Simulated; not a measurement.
# F (bcc type): how the settings move a single-point run

Question: which choices in the input matter for F (bcc type)?

Program: an electronic-structure code. Level of theory: reference: DFT, PBEsol, all-electron PAW with datasets made for the crystal, scalar-relativistic. These are calculated values, not measurements.

2 further runs of the same task are left out: 1 that didn't finish, 1 set aside as unsound or not needed. Runs told in other sessions of the task aren't counted.

## Step 1: Starting point

It takes space group Im-3m (No. 229, cubic). Conventional cell: a = 2.413 Å, b = 2.413 Å, c = 2.413 Å, α = 90.00°, β = 90.00°, γ = 90.00°. Around F (site symmetry m-3m) lie 8 F at 2.09 Å.

As a file:

```
CELL_PARAMETERS angstrom
-1.20640 1.20640 1.20640
1.20640 -1.20640 1.20640
1.20640 1.20640 -1.20640
ATOMIC_POSITIONS crystal
F 0.00000 0.00000 0.00000
```

## Step 2: The reference run

The input, input.yaml:

```yaml
crystal:
  lattice:
    - [-1.2064017937, 1.2064017937, 1.2064017937]
    - [1.2064017937, -1.2064017937, 1.2064017937]
    - [1.2064017937, 1.2064017937, -1.2064017937]
  atoms:
    - { symbol: F, position: [0.0, 0.0, 0.0] }
kpoints:
  mp_grid: { grid: [20, 20, 20] }
scf:
  occupations: { method: fermi_dirac, width: 0.1 }
hamiltonian:
  xc: pbesol
  pseudopotentials: { kind: all_electron, datasets: crystal }
output:
  forces: true
  stress: true
  eigenvalues: true
```

Command:

```sh
$ dft run input.yaml --threads 1 --pin off --max-ram 2048MiB --backend cpu --events-out ev --progress --plain --runs-dir out
```

From the output:

```text
[...]
Basis set: ecut = 460 eV, 141 PW (Γ), exchange–correlation on 30×30×30 points (8 copies of the dense FFT grid, shifted against one another)
[...]
k-points: 256 of 8000
[...]
SCF iter   1: F=—  HF=-2706.899191 eV  |F-HF|=—  |Δ(HF+E_count)|=         —  Δρ=9.99e-3  dr2=3.97e-3  ethr=8.70e-5  ⟨swp⟩=3.3  Hψ=12772  notcnv=0
preconditioner: auto → none  [metal: Δε(μ)=0.013 eV  Ē_g=35.921 eV  σ=0.100 eV  W_gap=0.03  n_scr=0 (ndim 8)  ℏωp=37.1 eV  f_vac=0.000  D(μ)=1.75/eV (n_scr^D=42)]
[...]
SCF iter   2: F=—  HF=-2706.898381 eV  |F-HF|=—  |Δ(HF+E_count)|=   8.11e-4  Δρ=3.02e-3  dr2=3.34e-4  ethr=4.77e-6  ⟨swp⟩=2.0  Hψ=6161  notcnv=0  defer=1
[...]
SCF iter   5: F=—  HF=-2706.899273 eV  |F-HF|=—  |Δ(HF+E_count)|=   4.47e-7  Δρ=8.62e-5  dr2=6.90e-8  ethr=8.00e-9  ⟨swp⟩=2.0  Hψ=3073  notcnv=0
SCF iter   6: F=-2706.899273 eV  HF=-2706.899273 eV  |F-HF|=1.03e-10  |Δ(HF+E_count)|=   2.75e-7  Δρ=3.06e-6  dr2=1.74e-10  ethr=9.85e-10  ⟨swp⟩=2.0  Hψ=3073  notcnv=0
[...]
SCF converged after 6 iterations
Free energy (F): -2706.899273 eV
[...]
E sigma→0 (E₀):  -2706.871658 eV
[...]
Fermi energy:    4.225107 eV
[...]
  P = ⅓ Tr σ = 40.1248 GPa (401.248 kbar)
[...]
```

Run time: 2.7 s. Hardware: 1 thread of AMD EPYC 9R45 (Zen 5), shared host; peak memory 0.41 GiB.

## Step 3: Changing settings: mp_grid.grid [10, 10, 10]

Edit input.yaml of step 2 so:

```diff
@@ -8,3 +8,3 @@
 kpoints:
-  mp_grid: { grid: [20, 20, 20] }
+  mp_grid: { grid: [10, 10, 10] }
 scf:
```

Command:

```sh
$ dft run input.yaml --threads 1 --pin off --max-ram 2048MiB --backend cpu --events-out ev --progress --plain --runs-dir out
```

The program printed (excerpt; [...] marks lines left out):

```text
[...]
Pseudopotentials: kind: all_electron
Pseudopotential: F, paw, valence charge 7, recommended cutoff 460 eV (normal), Koelling and Harmon's equation, gaussian nucleus
Functional definition: PBEsol
[...]
Crystal: 1 atoms, lattice volume = 7.023 Å³
Basis set: ecut = 460 eV, 141 PW (Γ), exchange–correlation on 30×30×30 points (8 copies of the dense FFT grid, shifted against one another)
Bands: 8, of which v1, the nominal top of the filled ones, is band 4 counted from 1 (3 counted from 0)
Symmetry: 48 space group operations
Space group: Im-3m (ITA 229), of the structure as read, at distance tolerance 1.9e-5 Å
k-points: 47 of 1000
[...]
SCF iter   1: F=—  HF=-2706.894069 eV  |F-HF|=—  |Δ(HF+E_count)|=         —  Δρ=1.02e-2  dr2=4.13e-3  ethr=9.00e-5  ⟨swp⟩=3.2  Hψ=2320  notcnv=0
[...]
SCF iter   6: F=-2706.894098 eV  HF=-2706.894098 eV  |F-HF|=1.06e-10  |Δ(HF+E_count)|=   2.76e-7  Δρ=3.05e-6  dr2=1.71e-10  ethr=9.89e-10  ⟨swp⟩=2.0  Hψ=564  notcnv=0
37 of the run's printed levels, from 25.55 eV on, may lie off, as they stand: their residual norms reach 0.65 eV (residual_norms_ev in the JSON report holds each one's)
[...]
SCF converged after 6 iterations
Free energy (F): -2706.894098 eV
[...]
E sigma→0 (E₀):  -2706.863761 eV
Entropy (-TS):   -0.060675 eV (-60.675 meV/atom)
Past the cutoff: the bands carry plane waves up to 1.75 times it, of which those up to 1.5 times it add -0.000093 eV an atom, each by itself; the spheres take 0.000020 eV an atom off the energy for waves past 1.75 times it
By the cutoff:   a pressure is off by up to 0.005 GPa (1.2 times the spheres' own share and the shells' term, over an atom's volume, and 0.004 GPa: a bound that held against runs at twice the plane waves)
Past the cutoffs: a stress includes 0.0025 GPa for waves and charges beyond them, in addition to the slope of what the spheres take
In the spheres:  the bands' charges fall short by 5.2e-7 e at most (sound up to 1e-3)
Fermi energy:    4.226742 eV
[...]
  The terms above E_closure are by the made datasets' own strengths, without shells solved beside the bands.
--- Forces (eV/Å), atoms counted from 1 ---
  atom   1  F     -0.00000000    -0.00000000    -0.00000000
[...]
--- Stress (GPa, compression-positive) ---
       40.464061       0.000000       0.000000
       -0.000000      40.464061       0.000000
        0.000000       0.000000      40.464061
  P = ⅓ Tr σ = 40.4641 GPa (404.641 kbar)
--- Band table (eV; the first three rows and the last of 47) ---
  k-point 0: bands = ["-20.5098", "5.0317", "5.0317", "5.0317", "21.7716"]
[...]
```

It took 0.76 s on 1 thread of AMD EPYC 9R45 (Zen 5), shared host; peak memory 0.34 GiB.

Changing the k-point mesh moves the energy by +5.2 meV/atom, and the pressure goes from 40.1 to 40.5 GPa. The energy is not variational in the mesh, so the sign tells nothing. Cost: 0.76 s against 2.7 s. The variant is not converged in its settings.

## Step 4: All runs together

```
                         run     ending  energy change  pressure (GPa)  gap (eV)  force (eV/Å)  cycles    time
                   reference  converged              0            40.1      0.00          0.00       6   2.7 s
1: mp_grid.grid [10, 10, 10]  converged  +5.2 meV/atom            40.5      0.00          0.00       6  0.76 s
```

Residual by cycle in the longest SCF loop of each run; runs are numbered as in the table. The quantity is the density residual dr2, in eV.

```
cycle  reference    run 1
    1    0.00397  0.00413
    2     3.3e-4   3.4e-4
    3     1.9e-4   1.9e-4
    4     5.6e-7   5.6e-7
    5     6.9e-8   6.9e-8
    6    1.7e-10  1.7e-10
```

What this shows: Changing the k-point mesh moves the energy by +5.2 meV/atom, and the pressure goes from 40.1 to 40.5 GPa. The energy is not variational in the mesh, so the sign tells nothing. Cost: 0.76 s against 2.7 s. The structure is not at rest: the sound run finds 40 GPa, so these are no properties of the relaxed crystal. 
